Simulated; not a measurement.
# A two-dimensional sheet of AlPCl₂ of the chair type: a line through a two-coordinate scan, part 2 of 2

How does the energy of a two-dimensional sheet of AlPCl₂ of the chair type (4 atoms in the cell) vary with thickness: height of Cl3 above Cl4, all heights scaled alike, at lattice constant a of the sheet (both vectors scaled alike) = 3.930 Å?

DFT PBE+D3(BJ), scalar-relativistic, plane waves, PAW. Earlier steps stand in the parts before.

**6. Grid point (3.930 Å, 5.108 Å)**

Input file input.yaml:

```yaml
crystal:
  lattice:
    - [3.93, 0.0, 0.0]
    - [-1.965, 3.4034798369, 0.0]
    - [0.0, 0.0, 33.96]
  atoms:
    - { symbol: Al, position: [0.3333333333, 0.6666666667, 0.4836620782] }
    - { symbol: P, position: [0.6666666667, 0.3333333333, 0.4602767898] }
    - { symbol: Cl, position: [0.3333333333, 0.6666666667, 0.54756977] }
    - { symbol: Cl, position: [0.6666666667, 0.3333333333, 0.3971575203] }
  periodic: [true, true, false]
basis:
  ecutwfc: 420
kpoints:
  mp_grid: { grid: [9, 9, 1] }
hamiltonian:
  xc: pbe
  dispersion: d3bj
scf:
  occupations: { method: gaussian, width: 0.02 }
output:
  forces: true
  stress: true
  eigenvalues: true
  write_density: true
  write_potential: true
  elf: true
  volumetric_format: npy
```

On the command line:

```
> dft run input.yaml --threads 1 --pin off --max-ram 3072MiB --backend cpu --events-out ev --progress --plain --runs-dir out
```

What it wrote:

```text
Warning: RAYON_NUM_THREADS=1 ignored (pool sized by the plan → 1); use --threads N
Engine: dft, aarch64-unknown-linux-gnu
Pseudopotentials: kind: paw
Pseudopotential: Al, paw, valence charge 3, recommended cutoff 420 eV (normal), Al.paw
Pseudopotential: P, paw, valence charge 5, recommended cutoff 420 eV (normal), P.paw
Pseudopotential: Cl, paw, valence charge 7, recommended cutoff 420 eV (normal), Cl.paw
Functional definition: PBE
  parameter kappa = 0.804
  parameter beta = 0.06672455060314922
  exchange = pbe_x(kappa = kappa, mu = beta*pi^2/3)
  correlation = pbe_c(beta = beta)
Crystal: 4 atoms, lattice volume = 454.238 Å³
Basis set: ecut = 420 eV, 9005 PW (Γ), exchange–correlation on 54×54×480 points (8 copies of the dense FFT grid, shifted against one another)
Bands: 15, of which v1, the nominal top of the filled ones, is band 11 counted from 1 (10 counted from 0)
Symmetry: 6 space group operations
Space group: P3m1 (ITA 156), of the structure as read, at distance tolerance 7.7e-5 Å
k-points: 12 of 81 (time reversal used)
Non-local potential: Al, projectors of the file, l = 0: 2, l = 1: 2, l = 2: 1
Non-local potential: P, projectors of the file, l = 0: 2, l = 1: 2, l = 2: 2
Non-local potential: Cl, projectors of the file, l = 0: 2, l = 1: 2, l = 2: 2
PAW form: soft (Blöchl's): semilocal exchange-correlation on the pseudo side does not see the compensation charge
PAW one-centre angular grid: Al, 110 points (default); XC on 64 Gauss nodes
PAW one-centre angular grid: P, 110 points (default); XC on 64 Gauss nodes
PAW one-centre angular grid: Cl, 110 points (default); XC on 64 Gauss nodes
Initial density: superposition of atomic densities (neutral atoms: chi_scale 0, normalization atom), corrected by the library's trained network
Initial wavefunctions: pseudopotential atomic-orbital guess
Functional: x = pbe(κ = 0.804, μ = 0.2195149727645171), c = pbe(β = 0.06672455060314922)
SCF iter   1: F=—  HF=-3456.069674 eV  |F-HF|=—  |Δ(HF+E_count)|=         —  Δρ=8.44e-4  dr2=3.85e-3  ethr=1.77e-3  ⟨swp⟩=13.6  Hψ=1894  notcnv=0
preconditioner: auto → none  [insulator: Δε(μ)=1.804 eV  Ē_g=9.831 eV  σ=0.020 eV  W_gap=1.00  n_scr=16 (ndim 8)  ℏωp=8.2 eV  f_vac=0.745  D(μ)=0.00/eV (n_scr^D=0)  ε∞_Penn≈1.7]
SCF iter   2: F=—  HF=-3456.071623 eV  |F-HF|=—  |Δ(HF+E_count)|=   1.95e-3  Δρ=5.20e-4  dr2=2.93e-3  ethr=1.75e-5  ⟨swp⟩=4.5  Hψ=600  notcnv=0
SCF iter   3: F=—  HF=-3456.071400 eV  |F-HF|=—  |Δ(HF+E_count)|=   2.23e-4  Δρ=3.16e-4  dr2=8.17e-4  ethr=1.33e-5  ⟨swp⟩=2.5  Hψ=304  notcnv=0
SCF iter   4: F=—  HF=-3456.071652 eV  |F-HF|=—  |Δ(HF+E_count)|=   2.52e-4  Δρ=1.67e-4  dr2=7.69e-4  ethr=3.71e-6  ⟨swp⟩=3.3  Hψ=332  notcnv=0
SCF iter   5: F=—  HF=-3456.071629 eV  |F-HF|=—  |Δ(HF+E_count)|=   2.31e-5  Δρ=6.45e-5  dr2=3.05e-5  ethr=3.49e-6  ⟨swp⟩=1.8  Hψ=218  notcnv=0
SCF iter   6: F=—  HF=-3456.071646 eV  |F-HF|=—  |Δ(HF+E_count)|=   1.63e-5  Δρ=2.42e-5  dr2=2.78e-6  ethr=1.39e-7  ⟨swp⟩=3.2  Hψ=373  notcnv=0
SCF iter   7: F=—  HF=-3456.071651 eV  |F-HF|=—  |Δ(HF+E_count)|=   5.74e-6  Δρ=8.29e-6  dr2=8.26e-7  ethr=1.26e-8  ⟨swp⟩=2.4  Hψ=331  notcnv=0
SCF iter   8: F=—  HF=-3456.071651 eV  |F-HF|=—  |Δ(HF+E_count)|=   5.30e-8  Δρ=3.35e-6  dr2=1.36e-7  ethr=3.76e-9  ⟨swp⟩=2.3  Hψ=302  notcnv=0
SCF iter   9: F=-3456.071651 eV  HF=-3456.071651 eV  |F-HF|=3.49e-9  |Δ(HF+E_count)|=   1.53e-8  Δρ=6.72e-7  dr2=5.51e-9  ethr=4.55e-10  ⟨swp⟩=15.5  Hψ=1812  notcnv=0
SCF 1 converged in 9 iterations: F = -3456.071651 eV  dr2 = 5.51e-9
WARN: The output density's exchange-correlation potential varies sharply where the density is thin. Do not read a vacuum level from v_tot or v_xc, or from such a field of the output density. On a cell that repeats whose density bears no net charge and no dipole along the vacuum's axis use v_es (v_loc + v_h of the components); under efield.dipole_correction with no amplitude use v_es + v_field, which holds any external_charges[].barrier, or the levels of the report's work_function block, which leave it out; under a non-zero efield.amplitude the vacuum is tilted and has no level; on a cell that repeats and bears such a dipole with no correction it is tilted too, and efield.dipole_correction with no amplitude gives each side of its ramp a level where efield: is served; in a cell that repeats whose density bears a net charge (total_charge, or a fill off its count) it is curved and has none; of a slab under crystal.periodic whose density bears no net charge use v_es, which has a level on each side, short of where the two are joined; of another it falls or rises all the way out and has none; of a slab beside external_charges read slab_vacuum_level instead, which it has where they leave it neutral. The grid or the basis barely resolves most such structure, and the values can differ between equally converged runs; as a rule a tighter scf.convergence.dr2_threshold does not remove it. Where the density itself ripples (under the LDA too) a higher basis.ecutwfc lessens it. The files hold the spikes' plane waves up to the density's cutoff. Files: v_tot_of_output_density and the like, and their columns of v_z.tsv (output.write_potential); v_xc_of_output_density and the like, and their columns of v_comp_z.tsv (output.write_potential_components). Measured: with its Gaussian average of σ = 0.25 Å subtracted twice, the exchange-correlation potential is over 0.1 eV at 1 of the grid points where the equally averaged density (valence and model cores) is under 1e-3 e/Å³, and 0.104 eV at the most among them, at an averaged density of 8.4e-4 e/Å³. The input density's (outcome.potential() and, of a run that writes arrays, v_tot and v_xc) is over 0.1 eV, so measured, at 1 points of its own thin density, 0.105 eV at the most. See output.write_potential in the manual, Limitations
SCF converged after 9 iterations
Free energy (F): -3456.071651 eV
Harris-Foulkes:  -3456.071651 eV  (|F-HF|=3.49e-9)
Internal energy: -3456.071651 eV  (E = F + TS)
E sigma→0 (E₀):  -3456.071651 eV
Fermi energy:    -5.847178 eV
--- Per-component energies (eV) ---
  E_band       = -265.706004
  E_kinetic    = 412.273278
  E_local      = -20482.841069  (includes V_loc(G=0)·N_el)
  E_nonlocal   = 100.774167
  E_hartree    = 10019.868071
  E_xc         = -313.546484
  E_vxc        = -331.046559  (∫ρ·V_xc dr)
  E_paw        = -2354.952358  (= ΣΔE_a)
  E_vpaw       = -4.599585  (= ΣTr[D̂ρ^β])
  E_aug_tail   = 0.000182  (compensation charges beyond the density's cutoff)
  E_ewald      = 9163.011754
  E_disp       = -0.659194  (pairwise vdW)
  E_smearing   = -0.000000  (= −TS)
  E_closure    = -0.000000  (closes the sum)
  Σ components = -3456.071651   (vs F -3456.071651, Δ=0.00e0)
--- Forces (eV/Å), atoms counted from 1 ---
  atom   1  Al    -0.00000000     0.00000000     0.68516039
  atom   2  P      0.00000000    -0.00000000    -0.68765568
  atom   3  Cl    -0.00000000     0.00000000    -1.07922986
  atom   4  Cl    -0.00000000     0.00000000     1.08170526
  max |Σ_I F_I| component: 1.99e-5 eV/Å
--- 2D stress c σ (N/m, compression-positive) ---
       -0.118770       0.000000       0.000000
        0.000000      -0.118770       0.000000
        0.000000       0.000000       0.000000
  P = ½ c Tr σ = -0.1188 N/m
--- Band table (eV; the first three rows and the last of 12) ---
  k-point 0: bands = ["-22.0296", "-20.5344", "-17.1250", "-11.8223", "-9.6549", "-9.0052", "-9.0052", "-7.6425", "-7.6425", "-6.7507", "-6.7507", "-4.9438", "-3.6228", "-1.7698", "-1.7698"]
  k-point 1: bands = ["-22.0074", "-20.5120", "-17.0426", "-11.7936", "-9.6772", "-9.3027", "-9.0669", "-7.8625", "-7.7005", "-7.2027", "-6.8363", "-4.7596", "-3.1437", "-1.8699", "-1.3924"]
  k-point 2: bands = ["-21.9502", "-20.4544", "-16.8122", "-11.7373", "-10.1360", "-9.6420", "-9.2199", "-8.3379", "-7.8503", "-7.8408", "-7.0120", "-4.4812", "-3.1465", "-1.0405", "-0.6620"]
  k-point 11: bands = ["-21.8089", "-20.3115", "-16.0632", "-11.8549", "-10.9960", "-10.6365", "-9.7373", "-8.9325", "-8.5234", "-8.3668", "-8.0167", "-3.8186", "-1.3451", "-1.3127", "-0.2206"]
```

It took 13 s on 1 thread of Arm Neoverse V1, shared host; peak memory 0.48 GiB.

Read from this run: gap on the mesh 1.81 eV; ionisation potential 7.36 eV (top face), 6.14 eV (bottom face); electron affinity 5.55 eV (top face), 4.33 eV (bottom face).

Plane-averaged electrostatic potential energy of an electron across the slab, counted from the valence-band top:

z (Å), V (eV) and a bar:
```
     7.64       6.14 ############################
     7.92       6.14 ############################
     8.21       6.14 ############################
     8.77       6.14 ############################
     9.06       6.14 ############################
     9.34       6.14 ############################
     9.62       6.14 ############################
     9.91       6.14 ############################
    10.47       6.14 ############################
    10.75       6.14 ############################
    11.04       6.14 ############################
    11.32       6.13 ############################
    11.60       6.10 ############################
    12.17       5.85 ###########################
    12.45       5.33 ##########################
    12.74       3.78 ########################
    13.02       0.69 ##################
    13.30      -1.68 ##############
    13.87      -0.79 ###############
    14.15       1.91 ####################
    14.43       3.27 #######################
    14.72       2.33 #####################
    15.00      -0.76 ###############
    15.57      -8.34 ##
    15.85      -9.27 
    16.13      -7.03 ####
    16.41      -4.06 #########
    16.98      -0.87 ###############
    17.26       1.74 ####################
    17.55       3.64 #######################
    17.83       3.52 #######################
    18.11       1.09 ###################
    18.68      -1.28 ##############
    18.96       0.55 ##################
    19.24       3.76 ########################
    19.53       6.10 ############################
    19.81       6.90 #############################
    20.38       7.30 ##############################
    20.66       7.34 ##############################
    20.94       7.35 ##############################
    21.23       7.36 ##############################
    21.51       7.36 ##############################
    22.07       7.36 ##############################
    22.36       7.36 ##############################
    22.64       7.36 ##############################
    22.92       7.36 ##############################
    23.21       7.36 ##############################
    23.77       7.36 ##############################
    24.06       7.36 ##############################
    24.34       7.36 ##############################
```

Density in a lattice plane of the grid's cell (edges 3.93 and 33.96 Å, at 0.333 of the third edge), which holds P and Cl.

Values in e/Å³, 12 rows by 6 columns:
```
0.00 0.00 0.00 0.00 0.00 0.00
0.00 0.00 0.00 0.00 0.00 0.00
0.00 0.00 0.00 0.00 0.00 0.00
0.00 0.00 0.00 0.00 0.00 0.00
0.02 0.03 0.02 0.01 0.00 0.01
0.09 0.08 0.09 0.09 0.10 0.09
0.09 0.02 0.10 0.71 1.44 0.71
0.00 0.00 0.00 0.00 0.00 0.00
0.00 0.00 0.00 0.00 0.00 0.00
0.00 0.00 0.00 0.00 0.00 0.00
0.00 0.00 0.00 0.00 0.00 0.00
0.00 0.00 0.00 0.00 0.00 0.00
```
Columns run along the first of these edges and rows up along the second, over one cell in 6 and 12 even steps from the bottom left corner. Atoms in the plane (fractional): P at (0.67, 0.46), Cl at (0.67, 0.40).

ELF in the same plane.

Values, 12 rows by 6 columns:
```
0.00 0.00 0.00 0.00 0.00 0.00
0.00 0.00 0.00 0.00 0.00 0.00
0.00 0.00 0.00 0.00 0.00 0.00
0.00 0.00 0.00 0.00 0.00 0.00
0.23 0.38 0.23 0.02 0.00 0.02
0.18 0.17 0.19 0.25 0.19 0.24
0.31 0.01 0.31 0.75 0.74 0.74
0.01 0.00 0.01 0.02 0.02 0.02
0.00 0.00 0.00 0.00 0.00 0.00
0.00 0.00 0.00 0.00 0.00 0.00
0.00 0.00 0.00 0.00 0.00 0.00
0.00 0.00 0.00 0.00 0.00 0.00
```
Columns run along the first of these edges and rows up along the second, over one cell in 6 and 12 even steps from the bottom left corner. Atoms in the plane (fractional): P at (0.67, 0.46), Cl at (0.67, 0.40).

Both are smooth fields of the valence electrons: close to the nuclei they are not physical.

Maxima of ELF outside the ion cores: 0.96 on the P–Al line, 1.2 Å from P; 0.91 beside Cl, off the lines to its neighbours, 0.8 Å from Cl; 0.90 in the shell around Cl, 0.8 Å from Cl.

**7. The run at (3.930 Å, 5.194 Å)**

Input file input.yaml:

```yaml
crystal:
  lattice:
    - [3.93, 0.0, 0.0]
    - [-1.965, 3.4034798369, 0.0]
    - [0.0, 0.0, 33.96]
  atoms:
    - { symbol: Al, position: [0.3333333333, 0.6666666667, 0.4838523024] }
    - { symbol: P, position: [0.6666666667, 0.3333333333, 0.4600732915] }
    - { symbol: Cl, position: [0.3333333333, 0.6666666667, 0.5488359656] }
    - { symbol: Cl, position: [0.6666666667, 0.3333333333, 0.3958913248] }
  periodic: [true, true, false]
basis:
  ecutwfc: 420
kpoints:
  mp_grid: { grid: [9, 9, 1] }
hamiltonian:
  xc: pbe
  dispersion: d3bj
scf:
  occupations: { method: gaussian, width: 0.02 }
output:
  forces: true
  stress: true
  eigenvalues: true
```

On the command line:

```
> dft run input.yaml --threads 1 --pin off --max-ram 3072MiB --backend cpu --events-out ev --progress --plain --runs-dir out
```

What it wrote, shortened:

```text
Warning: RAYON_NUM_THREADS=1 ignored (pool sized by the plan → 1); use --threads N
[...]
[... 5 set-up lines as earlier in the session ...]
[...]
Crystal: 4 atoms, lattice volume = 454.238 Å³
Basis set: ecut = 420 eV, 9005 PW (Γ), exchange–correlation on 54×54×480 points (8 copies of the dense FFT grid, shifted against one another)
Bands: 15, of which v1, the nominal top of the filled ones, is band 11 counted from 1 (10 counted from 0)
[... 2 set-up lines as earlier in the session ...]
k-points: 12 of 81 (time reversal used)
[...]
SCF iter   8: F=-3455.971038 eV  HF=-3455.971038 eV  |F-HF|=1.09e-8  |Δ(HF+E_count)|=   5.49e-7  Δρ=2.87e-6  dr2=6.74e-8  ethr=4.55e-10  ⟨swp⟩=10.2  Hψ=1192  notcnv=0
[...]
SCF converged after 8 iterations
Free energy (F): -3455.971038 eV
[...]
E sigma→0 (E₀):  -3455.971038 eV
Fermi energy:    -5.981026 eV
[...]
--- Forces (eV/Å), atoms counted from 1 ---
  atom   1  Al    -0.00000000     0.00000000     0.92996679
  atom   2  P      0.00000000    -0.00000000    -0.92568348
  atom   3  Cl    -0.00000000     0.00000000    -1.50201563
  atom   4  Cl    -0.00000000     0.00000000     1.49752637
[...]
--- 2D stress c σ (N/m, compression-positive) ---
       -0.168891       0.000000       0.000000
        0.000000      -0.168891       0.000000
        0.000000       0.000000       0.000000
  P = ½ c Tr σ = -0.1689 N/m
--- Band table (eV; the first three rows and the last of 12) ---
  k-point 0: bands = ["-21.9194", "-20.4896", "-17.2221", "-11.7967", "-9.6533", "-8.9348", "-8.9348", "-7.6124", "-7.6124", "-6.8439", "-6.8439", "-5.1183", "-3.7744", "-1.8484", "-1.8484"]
[...]
```

It took 8.9 s on 1 thread of Arm Neoverse V1, shared host; peak memory 0.48 GiB.

From the log: gap on the mesh 1.73 eV; ionisation potential 7.45 eV (top face), 6.24 eV (bottom face); electron affinity 5.72 eV (top face), 4.51 eV (bottom face).

**8. What came out**

This closing draws on all 2 parts.

| thickness: height of Cl3 above Cl4, all heights scaled alike (Å) | step | energy (meV/atom) | slope (meV/atom per Å) | band gap on the k-mesh (eV) |
| --- | --- | --- | --- | --- |
| 4.680 | – | 64 | −538 | 1.817 |
| 4.766 | 3 | 27 | −330 | 1.863 |
| 4.851 | 4 | 6 | −153 | 1.888 |
| 4.937 | – | 0 | 1 | 1.888 |
| 5.022 | 5 | 6 | 131 | 1.862 |
| 5.108 | 6 | 22 | 243 | 1.807 |
| 5.194 | 7 | 47 | 339 | 1.726 |

Energies count from the lowest point of the line. Rows without a step come from runs not printed here or follow by symmetry. Slopes come from the forces (and the stress, where the cell changes), not from differences of energies.

**Reading.** Along the line the energy is lowest at 4.937 Å. Energies and slopes round the minimum, fitted together, put the minimum at 4.9365 Å, with a curvature of about 1700 meV/atom per Å². The highest point computed, at 4.680 Å, lies 64 meV/atom above the lowest. This is one cut through a surface in two coordinates; it holds the lowest point sampled, which need not be a minimum.

These are semilocal Kohn-Sham gaps, which aren't the measured quantity. Such gaps usually fall short of the measured ones.
